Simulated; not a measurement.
# C213N2 defect cell: single point

Aim: for C213N2 defect cell, 3 runs in a chain (single point).

Computed with an electronic-structure code (DFT r2SCAN, scalar-relativistic, plane waves, PAW, and further levels as typed in the inputs, unless a step's input says otherwise).

### 1 The system as given

It takes space group Cmm2 (No. 35, orthorhombic). The conventional cell has a = 15.146 Å, b = 15.146 Å, c = 10.710 Å, α = 90.00°, β = 90.00°, γ = 90.00°. C (site symmetry m) is surrounded by 3 C at 1.47 to 1.48 Å. N (site symmetry m) has 3 C at 1.48 Å as nearest neighbours. Around C (site symmetry 1) lie 4 C at 1.48 to 1.56 Å. C (site symmetry 1) has 1 N at 1.48 Å and 3 C at 1.55 to 1.56 Å as nearest neighbours. Around C (site symmetry m) lie 1 N at 1.48 Å and 3 C at 1.54 to 1.55 Å. C (site symmetry m) is surrounded by 4 C at 1.47 to 1.55 Å. Around C (site symmetry 1) lie 4 C at 1.54 to 1.55 Å. Around C (site symmetry m) lie 4 C at 1.54 to 1.57 Å. Only part of the 74 independent sites is listed.

The input asks for a charge of -1 e on the cell.

As a file:

```cif
data_structure
_symmetry_space_group_name_H-M 'Cmm2'
_symmetry_Int_Tables_number 35
_cell_length_a 15.1462
_cell_length_b 15.1462
_cell_length_c 10.7100
_cell_angle_alpha 90.000
_cell_angle_beta 90.000
_cell_angle_gamma 90.000
_cell_volume 2456.96
loop_
_atom_site_label
_atom_site_type_symbol
_atom_site_symmetry_multiplicity
_atom_site_Wyckoff_symbol
_atom_site_fract_x
_atom_site_fract_y
_atom_site_fract_z
_atom_site_occupancy
C1 C 4 d 0.40748 0.00000 0.41016 1
N1 N 4 e 0.50000 0.91022 0.58805 1
C2 C 8 f 0.41625 0.91806 0.33510 1
C3 C 8 f 0.41879 0.91541 0.66492 1
C4 C 4 e 0.50000 0.83361 0.50293 1
C5 C 4 d 0.33324 0.00000 0.49794 1
C6 C 8 f 0.58320 0.83432 0.41790 1
C7 C 4 d 0.41849 0.00000 0.74731 1
C8 C 4 e 0.50000 0.91750 0.25173 1
C9 C 8 f 0.33440 0.08321 0.58225 1
C10 C 2 b 0.50000 0.00000 0.16779 1
C11 C 8 f 0.33347 0.83346 0.50000 1
C12 C 2 b 0.50000 0.00000 0.83274 1
C13 C 4 d 0.75172 0.00000 0.41726 1
C14 C 8 f 0.58352 0.83288 0.75048 1
C15 C 8 f 0.33291 0.08401 0.24934 1
C16 C 4 e 0.50000 0.25097 0.58354 1
C17 C 8 f 0.58309 0.75054 0.33413 1
C18 C 8 f 0.24969 0.08337 0.33335 1
C19 C 8 f 0.08343 0.24961 0.66685 1
C20 C 8 f 0.25082 0.08332 0.66635 1
C21 C 4 e 0.50000 0.83398 0.16763 1
C22 C 4 d 0.33330 0.00000 0.16677 1
C23 C 4 e 0.50000 0.83313 0.83359 1
C24 C 4 d 0.33411 0.00000 0.83175 1
C25 C 4 d 0.41673 0.00000 0.08362 1
C26 C 8 f 0.24998 0.83334 0.41666 1
C27 C 4 d 0.74950 0.00000 0.74948 1
C28 C 4 e 0.50000 0.24958 0.25048 1
C29 C 8 f 0.33330 0.74994 0.58338 1
C30 C 4 e 0.50000 0.91668 0.91657 1
C31 C 8 f 0.33295 0.83322 0.16623 1
C32 C 4 e 0.00000 0.16630 0.50013 1
C33 C 4 d 0.16578 0.00000 0.49982 1
C34 C 8 f 0.33337 0.83322 0.83338 1
C35 C 8 f 0.58332 0.83350 0.08360 1
C36 C 8 f 0.41669 0.66675 0.41678 1
C37 C 8 f 0.25016 0.83338 0.74992 1
C38 C 8 f 0.33337 0.75021 0.25020 1
C39 C 8 f 0.16685 0.91670 0.58322 1
C40 C 8 f 0.33370 0.08324 0.91617 1
C41 C 8 f 0.41677 0.91680 0.00005 1
C42 C 4 c 0.25000 0.75000 0.33350 1
C43 C 4 c 0.25000 0.75000 0.66665 1
C44 C 8 f 0.83326 0.16668 0.50004 1
C45 C 4 d 0.74990 0.00000 0.08323 1
C46 C 8 f 0.41659 0.66648 0.75017 1
C47 C 8 f 0.16654 0.91657 0.25000 1
C48 C 4 e 0.50000 0.25007 0.91690 1
C49 C 4 e 0.50000 0.66690 0.16690 1
C50 C 4 d 0.16669 0.00000 0.16667 1
C51 C 4 e 0.00000 0.16660 0.83348 1
C52 C 4 d 0.16694 0.00000 0.83316 1
C53 C 8 f 0.24993 0.83313 0.08293 1
C54 C 4 d 0.08289 0.00000 0.41681 1
C55 C 4 e 0.00000 0.08315 0.58336 1
C56 C 8 f 0.33333 0.75000 0.91669 1
C57 C 8 f 0.58329 0.75008 0.00018 1
C58 C 8 f 0.25013 0.08323 0.99970 1
C59 C 8 f 0.91677 0.08341 0.33331 1
C60 C 8 f 0.91650 0.08329 0.66677 1
C61 C 8 f 0.33345 0.66676 0.16673 1
C62 C 8 f 0.83325 0.16659 0.83333 1
C63 C 8 f 0.41669 0.66679 0.08347 1
C64 C 4 d 0.08349 0.00000 0.74998 1
C65 C 4 e 0.00000 0.08346 0.25004 1
C66 C 8 f 0.16680 0.91671 0.91659 1
C67 C 4 c 0.25000 0.75000 0.99970 1
C68 C 2 a 0.00000 0.00000 0.49994 1
C69 C 4 d 0.08336 0.00000 0.08338 1
C70 C 4 e 0.00000 0.08331 0.91675 1
C71 C 8 f 0.91662 0.08335 0.00006 1
C72 C 2 a 0.00000 0.00000 0.16670 1
C73 C 2 a 0.00000 0.00000 0.83336 1
```

### 2 R2scan at the excited geometry

It takes the final geometry of an earlier run.

Input file input.yaml:

```yaml
crystal:
  lattice:
    - [10.71, 0.0, 0.0]
    - [0.0, 10.71, 0.0]
    - [0.0, 0.0, 10.71]
  atoms:
    - { symbol: C, position: [0.4101633729, 0.407476617, 0.4258567164], spin: 0.5 }
    - { symbol: C, position: [0.4101633729, 0.592523383, 0.2408099503], spin: 0.5 }
    - { symbol: "N", position: [0.5880472057, 0.41022308, 0.2435564133] }
    - { symbol: "N", position: [0.5880472057, 0.58977692, 0.4231102533] }
    - { symbol: C, position: [0.3351025698, 0.3343064424, 0.3351418029] }
    - { symbol: C, position: [0.3351025698, 0.6656935576, 0.3315248638] }
    - { symbol: C, position: [0.6649189024, 0.3342039069, 0.3299524866] }
    - { symbol: C, position: [0.6649189024, 0.6657960931, 0.33671418] }
    - { symbol: C, position: [0.3351025698, 0.5018084695, 0.1676397757] }
    - { symbol: C, position: [0.3351025698, 0.4981915305, 0.499026891] }
    - { symbol: C, position: [0.6649189024, 0.4966191533, 0.1675372402] }
    - { symbol: C, position: [0.6649189024, 0.5033808467, 0.4991294265] }
    - { symbol: C, position: [0.5029312525, 0.3336074668, 0.1669408001] }
    - { symbol: C, position: [0.497938539, 0.3332354448, 0.5000978885] }
    - { symbol: C, position: [0.497938539, 0.6667645552, 0.1665687782] }
    - { symbol: C, position: [0.5029312525, 0.6663925332, 0.4997258666] }
    - { symbol: C, position: [0.4178969727, 0.4175198785, 0.0844569388] }
    - { symbol: C, position: [0.4178969727, 0.7488763945, 0.4158134549] }
    - { symbol: C, position: [0.7473128496, 0.4184850525, 0.4148482808] }
    - { symbol: C, position: [0.4178969727, 0.2511236055, 0.2508532118] }
    - { symbol: C, position: [0.4178969727, 0.5824801215, 0.5822097278] }
    - { symbol: C, position: [0.7473128496, 0.5815149475, 0.2518183858] }
    - { symbol: C, position: [0.2517290732, 0.4174979603, 0.2508312936] }
    - { symbol: C, position: [0.5822483678, 0.4176054437, 0.582143622] }
    - { symbol: C, position: [0.5822483678, 0.7488102886, 0.2509387771] }
    - { symbol: C, position: [0.2517290732, 0.5825020397, 0.4158353731] }
    - { symbol: C, position: [0.5822483678, 0.2511897114, 0.4157278896] }
    - { symbol: C, position: [0.5822483678, 0.5823945563, 0.0845230447] }
    - { symbol: C, position: [0.167785645, 0.5, 0.3333333333] }
    - { symbol: C, position: [0.5000015105, 0.1669284987, 0.3333209295] }
    - { symbol: C, position: [0.5000015105, 0.4999875962, 0.000261832] }
    - { symbol: C, position: [0.5000015105, 0.5000124038, 0.6664048346] }
    - { symbol: C, position: [0.5000015105, 0.8330715013, 0.3333457371] }
    - { symbol: C, position: [0.8327360562, 0.5, 0.3333333333] }
    - { symbol: C, position: [0.4172570369, 0.7517168686, 0.0816164647] }
    - { symbol: C, position: [0.7504764161, 0.4164079944, 0.082695279] }
    - { symbol: C, position: [0.7504764161, 0.7506380543, 0.416925339] }
    - { symbol: C, position: [0.4172570369, 0.2482831314, 0.5850502019] }
    - { symbol: C, position: [0.7504764161, 0.2493619457, 0.2497413277] }
    - { symbol: C, position: [0.7504764161, 0.5835920056, 0.5839713877] }
    - { symbol: C, position: [0.2493445116, 0.416917809, 0.5844386736] }
    - { symbol: C, position: [0.2493445116, 0.7511053403, 0.2502511423] }
    - { symbol: C, position: [0.5835378817, 0.7509687495, 0.5843020829] }
    - { symbol: C, position: [0.2493445116, 0.2488946597, 0.4164155243] }
    - { symbol: C, position: [0.2493445116, 0.583082191, 0.0822279931] }
    - { symbol: C, position: [0.5835378817, 0.2490312505, 0.0823645838] }
    - { symbol: C, position: [0.3341336425, 0.3336356073, 0.0007805786] }
    - { symbol: C, position: [0.3333462044, 0.3330577669, 0.6670109053] }
    - { symbol: C, position: [0.3333462044, 0.6669422331, -0.0003442387] }
    - { symbol: C, position: [0.3341336425, 0.6663643927, 0.6658860881] }
    - { symbol: C, position: [0.6668542754, 0.3330381503, -0.0004797731] }
    - { symbol: C, position: [0.6663500306, 0.3341382308, 0.6658296382] }
    - { symbol: C, position: [0.6663500306, 0.6658617692, 0.0008370284] }
    - { symbol: C, position: [0.6668542754, 0.6669618497, 0.6671464398] }
    - { symbol: C, position: [0.3341336425, 0.1674472453, 0.1669689406] }
    - { symbol: C, position: [0.3333462044, 0.166322428, 0.5002755664] }
    - { symbol: C, position: [0.3333462044, 0.833677572, 0.1663911003] }
    - { symbol: C, position: [0.3341336425, 0.8325527547, 0.499697726] }
    - { symbol: C, position: [0.6668542754, 0.1661868935, 0.1663714836] }
    - { symbol: C, position: [0.6663500306, 0.1675036951, 0.4991951026] }
    - { symbol: C, position: [0.6663500306, 0.8324963049, 0.1674715641] }
    - { symbol: C, position: [0.6668542754, 0.8338131065, 0.5002951831] }
    - { symbol: C, position: [0.1676252989, 0.333981224, 0.1673145574] }
    - { symbol: C, position: [0.1667659089, 0.3333015084, 0.500031825] }
    - { symbol: C, position: [0.1667659089, 0.6666984916, 0.1666348417] }
    - { symbol: C, position: [0.1676252989, 0.666018776, 0.4993521093] }
    - { symbol: C, position: [0.8335925213, 0.3331324379, 0.1664657712] }
    - { symbol: C, position: [0.8317461601, 0.3341069681, 0.4992263652] }
    - { symbol: C, position: [0.8317461601, 0.6658930319, 0.1674403014] }
    - { symbol: C, position: [0.8335925213, 0.6668675621, 0.5002008955] }
    - { symbol: C, position: [0.0836205863, 0.416729456, 0.4166038774] }
    - { symbol: C, position: [0.4166632958, 0.0833258129, 0.416689661] }
    - { symbol: C, position: [0.4166632958, 0.4166436723, 0.7500075204] }
    - { symbol: C, position: [0.7494808166, 0.7495012585, 0.0838320748] }
    - { symbol: C, position: [0.0836205863, 0.583270544, 0.2500627893] }
    - { symbol: C, position: [0.4166632958, 0.5833563277, 0.9166591463] }
    - { symbol: C, position: [0.4166632958, 0.9166741871, 0.2499770056] }
    - { symbol: C, position: [0.7494808166, 0.2504987415, 0.5828345918] }
    - { symbol: C, position: [0.2504830273, 0.7495771026, 0.582910436] }
    - { symbol: C, position: [0.5833833611, 0.0832390505, 0.2499792102] }
    - { symbol: C, position: [0.5833833611, 0.4166458769, 0.9165723838] }
    - { symbol: C, position: [0.9165681419, 0.4166769454, 0.2500102788] }
    - { symbol: C, position: [0.2504830273, 0.2504228974, 0.0837562307] }
    - { symbol: C, position: [0.5833833611, 0.5833541231, 0.7500942829] }
    - { symbol: C, position: [0.5833833611, 0.9167609495, 0.4166874564] }
    - { symbol: C, position: [0.9165681419, 0.5833230546, 0.4166563879] }
    - { symbol: C, position: [0.1662310247, 0.1661725577, 0.3336043513] }
    - { symbol: C, position: [0.1662310247, 0.500271018, -0.0004941089] }
    - { symbol: C, position: [0.1662310247, 0.499728982, 0.6671607756] }
    - { symbol: C, position: [0.1662310247, 0.8338274423, 0.3330623154] }
    - { symbol: C, position: [0.500134787, 0.1663027247, -0.0003639419] }
    - { symbol: C, position: [0.4998153625, 0.1657770604, 0.6675562729] }
    - { symbol: C, position: [0.4998153625, 0.8342229396, -0.0008896063] }
    - { symbol: C, position: [0.500134787, 0.8336972753, 0.6670306086] }
    - { symbol: C, position: [0.8333822487, 0.1665946075, 0.3331860624] }
    - { symbol: C, position: [0.8333822487, 0.499852729, -7.20592e-05] }
    - { symbol: C, position: [0.8333822487, 0.500147271, 0.6667387259] }
    - { symbol: C, position: [0.8333822487, 0.8334053925, 0.3334806043] }
    - { symbol: C, position: [0.0835998433, 0.4168182733, 0.0835114758] }
    - { symbol: C, position: [0.0835998433, 0.7498218575, 0.41651506] }
    - { symbol: C, position: [0.4167810688, 0.0834394017, 0.0833859393] }
    - { symbol: C, position: [0.4167810688, 0.749947394, 0.7498939316] }
    - { symbol: C, position: [0.7499233797, 0.0835341688, 0.4165539038] }
    - { symbol: C, position: [0.7499233797, 0.4167794295, 0.7497991646] }
    - { symbol: C, position: [0.0835998433, 0.2501781425, 0.2501516067] }
    - { symbol: C, position: [0.0835998433, 0.5831817267, 0.5831551909] }
    - { symbol: C, position: [0.4167810688, 0.250052606, 0.916772735] }
    - { symbol: C, position: [0.4167810688, 0.9165605983, 0.5832807273] }
    - { symbol: C, position: [0.7499233797, 0.5832205705, 0.9168675021] }
    - { symbol: C, position: [0.7499233797, 0.9164658312, 0.2501127628] }
    - { symbol: C, position: [0.250201087, 0.0835774212, 0.2501764628] }
    - { symbol: C, position: [0.250201087, 0.4168431295, 0.9169107546] }
    - { symbol: C, position: [0.583215321, 0.083549927, 0.5831913095] }
    - { symbol: C, position: [0.583215321, 0.7498579762, 0.9168832604] }
    - { symbol: C, position: [0.9161729285, 0.4169458834, 0.5828768422] }
    - { symbol: C, position: [0.9161729285, 0.7495435088, 0.2502792167] }
    - { symbol: C, position: [0.250201087, 0.5831568705, 0.7497559121] }
    - { symbol: C, position: [0.250201087, 0.9164225788, 0.4164902039] }
    - { symbol: C, position: [0.583215321, 0.2501420238, 0.7497834063] }
    - { symbol: C, position: [0.583215321, 0.916450073, 0.0834753571] }
    - { symbol: C, position: [0.9161729285, 0.2504564912, 0.4163874499] }
    - { symbol: C, position: [0.9161729285, 0.5830541166, 0.0837898245] }
    - { symbol: C, position: [5.44619e-05, 0.3335650499, 0.3333669991] }
    - { symbol: C, position: [5.44619e-05, 0.6664349501, 0.3332996676] }
    - { symbol: C, position: [0.3334967046, 0.0, 0.3333333333] }
    - { symbol: C, position: [0.6666453021, 0.0, 0.3333333333] }
    - { symbol: C, position: [5.44619e-05, 0.5000336657, 0.1668983832] }
    - { symbol: C, position: [5.44619e-05, 0.4999663343, 0.4997682835] }
    - { symbol: C, position: [0.3334967046, 0.5, 0.8333333333] }
    - { symbol: C, position: [0.6666453021, 0.5, 0.8333333333] }
    - { symbol: C, position: [0.5000354575, -5.44345e-05, 0.1667489599] }
    - { symbol: C, position: [0.5000354575, 5.44345e-05, 0.4999177067] }
    - { symbol: C, position: [0.5000354575, 0.3334156266, 0.8332788988] }
    - { symbol: C, position: [0.5000354575, 0.6665843734, 0.8333877678] }
    - { symbol: C, position: [0.0832318595, 0.749897063, 0.0834362703] }
    - { symbol: C, position: [0.7501689413, 0.0830637286, 0.0832265678] }
    - { symbol: C, position: [0.7501689413, 0.7501067655, 0.7502696047] }
    - { symbol: C, position: [0.0832318595, 0.250102937, 0.5832303963] }
    - { symbol: C, position: [0.7501689413, 0.2498932345, 0.9163970619] }
    - { symbol: C, position: [0.7501689413, 0.9169362714, 0.5834400989] }
    - { symbol: C, position: [0.2499989204, 0.083114818, 0.5833601613] }
    - { symbol: C, position: [0.2499989204, 0.7500268279, 0.9164481513] }
    - { symbol: C, position: [0.91690126, 0.7500708151, 0.5834041484] }
    - { symbol: C, position: [0.2499989204, 0.2499731721, 0.7502185154] }
    - { symbol: C, position: [0.2499989204, 0.916885182, 0.0833065054] }
    - { symbol: C, position: [0.91690126, 0.2499291849, 0.0832625183] }
    - { symbol: C, position: [0.1668963482, 0.1669030682, 0.0002364015] }
    - { symbol: C, position: [0.1666713373, 0.1666898374, 0.6666434959] }
    - { symbol: C, position: [0.1666713373, 0.8333101626, 2.31707e-05] }
    - { symbol: C, position: [0.1668963482, 0.8330969318, 0.6664302651] }
    - { symbol: C, position: [0.8334762422, 0.1666018218, -6.48449e-05] }
    - { symbol: C, position: [0.8331613251, 0.1669358329, 0.6663975005] }
    - { symbol: C, position: [0.8331613251, 0.8330641671, 0.0002691662] }
    - { symbol: C, position: [0.8334762422, 0.8333981782, 0.6667315115] }
    - { symbol: C, position: [0.0829307066, 0.0830620664, 0.4165409336] }
    - { symbol: C, position: [0.0829307066, 0.4167923997, 0.750271267] }
    - { symbol: C, position: [0.416814289, 0.0828940359, 0.7504392975] }
    - { symbol: C, position: [0.0829307066, 0.5832076003, 0.9163953997] }
    - { symbol: C, position: [0.0829307066, 0.9169379336, 0.250125733] }
    - { symbol: C, position: [0.416814289, 0.9171059641, 0.9162273692] }
    - { symbol: C, position: [0.5833621831, 0.0831504472, 0.9164837805] }
    - { symbol: C, position: [0.9166908458, 0.0833265361, 0.2500097514] }
    - { symbol: C, position: [0.9166908458, 0.4166764181, 0.9166598695] }
    - { symbol: C, position: [0.5833621831, 0.9168495528, 0.7501828862] }
    - { symbol: C, position: [0.9166908458, 0.5833235819, 0.7500067972] }
    - { symbol: C, position: [0.9166908458, 0.9166734639, 0.4166569152] }
    - { symbol: C, position: [0.0001845899, 0.3333715758, 0.0001286902] }
    - { symbol: C, position: [-0.0002962857, 0.3333559025, 0.6664318187] }
    - { symbol: C, position: [-0.0002962857, 0.6666440975, 0.000234848] }
    - { symbol: C, position: [0.0001845899, 0.6666284242, 0.6665379765] }
    - { symbol: C, position: [0.3333130983, 0.0001824816, -3.14382e-05] }
    - { symbol: C, position: [0.3333130983, -0.0001824816, 0.6666981049] }
    - { symbol: C, position: [0.6667706832, -0.0002079274, 0.0001172944] }
    - { symbol: C, position: [0.6667706832, 0.0002079274, 0.6665493723] }
    - { symbol: C, position: [0.0001845899, 0.1667953568, 0.1667049091] }
    - { symbol: C, position: [-0.0002962857, 0.1669015147, 0.4999774308] }
    - { symbol: C, position: [-0.0002962857, 0.8330984853, 0.1666892359] }
    - { symbol: C, position: [0.0001845899, 0.8332046432, 0.4999617576] }
    - { symbol: C, position: [0.3333130983, 0.1666352285, 0.8335158149] }
    - { symbol: C, position: [0.3333130983, 0.8333647715, 0.8331508518] }
    - { symbol: C, position: [0.6667706832, 0.166783961, 0.8331254059] }
    - { symbol: C, position: [0.6667706832, 0.833216039, 0.8335412607] }
    - { symbol: C, position: [0.1667252877, 0.0002082388, 0.1666477919] }
    - { symbol: C, position: [0.1667252877, -0.0002082388, 0.5000188748] }
    - { symbol: C, position: [0.1667252877, 0.3333144586, 0.8335415721] }
    - { symbol: C, position: [0.1667252877, 0.6666855414, 0.8331250946] }
    - { symbol: C, position: [0.8333288203, -0.0001665573, 0.1666741446] }
    - { symbol: C, position: [0.8333288203, 0.0001665573, 0.4999925221] }
    - { symbol: C, position: [0.8333288203, 0.3333408112, 0.8331667761] }
    - { symbol: C, position: [0.8333288203, 0.6666591888, 0.8334998906] }
    - { symbol: C, position: [0.0834664298, 0.0834816235, 0.083426073] }
    - { symbol: C, position: [0.0834664298, 0.7499072603, 0.7498517098] }
    - { symbol: C, position: [0.7499817962, 0.0834857858, 0.7498475476] }
    - { symbol: C, position: [0.0834664298, 0.2500927397, 0.9168149569] }
    - { symbol: C, position: [0.0834664298, 0.9165183765, 0.5832405937] }
    - { symbol: C, position: [0.7499817962, 0.9165142142, 0.9168191191] }
    - { symbol: C, position: [0.2500350991, 0.083456758, 0.9167900913] }
    - { symbol: C, position: [0.9165854487, 0.0835088156, 0.5832406282] }
    - { symbol: C, position: [0.9165854487, 0.7499072949, 0.916842149] }
    - { symbol: C, position: [0.2500350991, 0.916543242, 0.7498765754] }
    - { symbol: C, position: [0.9165854487, 0.2500927051, 0.7498245177] }
    - { symbol: C, position: [0.9165854487, 0.9164911844, 0.0834260384] }
    - { symbol: C, position: [-0.0002979047, 0.0, 0.3333333333] }
    - { symbol: C, position: [-0.0002979047, 0.5, 0.8333333333] }
    - { symbol: C, position: [0.4999448045, 0.0, 0.8333333333] }
    - { symbol: C, position: [0.0833779322, 0.0833623165, 0.7499710168] }
    - { symbol: C, position: [0.0833779322, 0.9166376835, 0.9166956499] }
    - { symbol: C, position: [0.916748963, 0.0833053411, 0.9166386744] }
    - { symbol: C, position: [0.916748963, 0.9166946589, 0.7500279923] }
    - { symbol: C, position: [5.67503e-05, -2.92732e-05, 5.41716e-05] }
    - { symbol: C, position: [5.67503e-05, 2.92732e-05, 0.6666124951] }
    - { symbol: C, position: [5.67503e-05, 0.1667208382, 0.8333040602] }
    - { symbol: C, position: [5.67503e-05, 0.8332791618, 0.8333626065] }
    - { symbol: C, position: [0.1667000996, 0.0, 0.8333333333] }
    - { symbol: C, position: [0.833363805, 0.0, 0.8333333333] }
magnetization:
  spin_polarized: true
total_charge: -1
scf:
  occupations: { method: explicit, values: { up: [[1, 1]], down: [[0, 1]] } }
  n_extra_bands: 6
output:
  forces: true
  stress: false
  eigenvalues: true
kpoints:
  mp_grid: { grid: [1, 1, 1] }
hamiltonian:
  xc: r2scan
```

Launch:

```console
dft run input.yaml --threads 8 --pin off --max-ram 24576MiB --backend cpu --events-out ev --progress --plain --runs-dir out
```

What it wrote, cut to the lines that bear on the results:

```text
Warning: RAYON_NUM_THREADS=8 ignored (pool sized by the plan → 8); use --threads N
scf.n_extra_bands = 6 over 432 filled bands (N_el = 863.0): the run solves 438 bands
[...]
Pseudopotentials: kind: paw
Pseudopotential: C, paw, valence charge 4, recommended cutoff 500 eV (meta_gga), C.paw
Pseudopotential: N, paw, valence charge 5, recommended cutoff 500 eV (meta_gga), N.paw
Functional definition: r2SCAN
[...]
Crystal: 215 atoms, lattice volume = 1228.481 Å³
Basis set: ecut = 500 eV, 31343 PW (Γ), exchange–correlation on 320×320×320 points (64 copies of the dense FFT grid, shifted against one another)
Bands: 438, of which v1, the nominal top of the filled ones, is band 432 counted from 1 (431 counted from 0)
[...]
Magnetization: 1.0000 μB (432.0000 up, 431.0000 down)
Absolute magnetization: 1.2653 μB (∫|ρ↑−ρ↓|, with the PAW one-centre terms)
Spin contamination: 0.0144 ħ² per cell (⟨S²⟩ above its minimum at these occupations)
[...]
Free energy (F): -54327.221164 eV
[...]
E sigma→0 (E₀):  -54327.221164 eV
Fermi energy:    16.418462 eV
[...]
--- Forces (eV/Å), atoms counted from 1 ---
  atom   1  C     -0.00286962    -0.00530578     0.00530578
  atom   2  C     -0.00286962     0.00530578    -0.00530578
  atom   3  N      0.03126442    -0.01642779    -0.01642779
  atom   4  N      0.03126442     0.01642779     0.01642779
  atom   5  C      0.00684409     0.00400839     0.03110596
  atom   6  C      0.00684409    -0.00400839    -0.03110596
  atom   7  C      0.02478685    -0.02138698    -0.00293683
  atom   8  C      0.02478685     0.02138698     0.00293683
[...]
--- Band table (eV) ---
[...]
```

Run time: 37 s. Hardware: 8 threads of Intel Xeon 6975P-C (Granite Rapids), shared host; peak memory 5.9 GiB.

(Part 1 of 3 ends here.)
